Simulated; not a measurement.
# NaTi2O2: the cost of one run

Computed with an electronic-structure code (DFT PBE, scalar-relativistic, plane waves, PAW, unless a step's input says otherwise).

2 further runs of the same task are left out: 1 that didn't finish, 1 set aside as unsound or not needed.

## 1. Starting point

It takes space group P4/mmm (No. 123, tetragonal). The conventional cell has a = 3.667 Å, b = 3.667 Å, c = 4.927 Å, α = 90.00°, β = 90.00°, γ = 90.00°. Na (site symmetry 4/mmm) is surrounded by 8 Ti at 2.97 Å and 8 O at 3.07 Å. Around Ti (site symmetry 4mm) lie 1 Ti at 2.02 Å and 4 O at 2.09 Å. Around O (site symmetry mmm) lie 4 Ti at 2.09 Å.

Structure file:

```
CELL_PARAMETERS angstrom
3.66684 0.00000 0.00000
0.00000 3.66684 0.00000
0.00000 0.00000 4.92717
ATOMIC_POSITIONS crystal
Na 0.00000 0.00000 0.00000
Ti 0.50000 0.50000 0.70532
Ti 0.50000 0.50000 0.29468
O 0.50000 0.00000 0.50000
O 0.00000 0.50000 0.50000
```

The cell is invented: species swapped into a database cell of BaP2Pd2 (P4/mmm, No. 123), with Na on the Ba sites, Ti on the P sites and O on the Pd sites. Its size is a rough estimate.

## 2. Probe: one point on a coarse mesh

input.yaml reads:

```yaml
crystal:
  lattice:
    - [3.66683524, 0.0, 0.0]
    - [0.0, 3.66683524, 0.0]
    - [0.0, 0.0, 4.92717444]
  atoms:
    - { symbol: Na, position: [0.0, 0.0, 0.0] }
    - { symbol: Ti, position: [0.5, 0.5, 0.70531934], spin: 1.0 }
    - { symbol: Ti, position: [0.5, 0.5, 0.29468066], spin: 1.0 }
    - { symbol: O, position: [0.5, 0.0, 0.5] }
    - { symbol: O, position: [0.0, 0.5, 0.5] }
basis:
  ecutwfc: 420
kpoints:
  mp_grid: { grid: [6, 6, 4] }
hamiltonian:
  xc: pbe
scf:
  occupations: { method: gaussian, width: 0.1 }
  lower_state_search: "off"
output:
  forces: true
  stress: true
  eigenvalues: true
  populations: true
magnetization:
  spin_polarized: true
```

Command:

```sh
$ dft run input.yaml --threads 1 --pin off --max-ram 2560MiB --backend cpu --events-out ev --progress --plain --runs-dir out
```

What time and memory should one allow on 1 thread of Intel Xeon 6975P-C (Granite Rapids), shared host?

About 7.8 s, with a peak of 0.45 GiB.
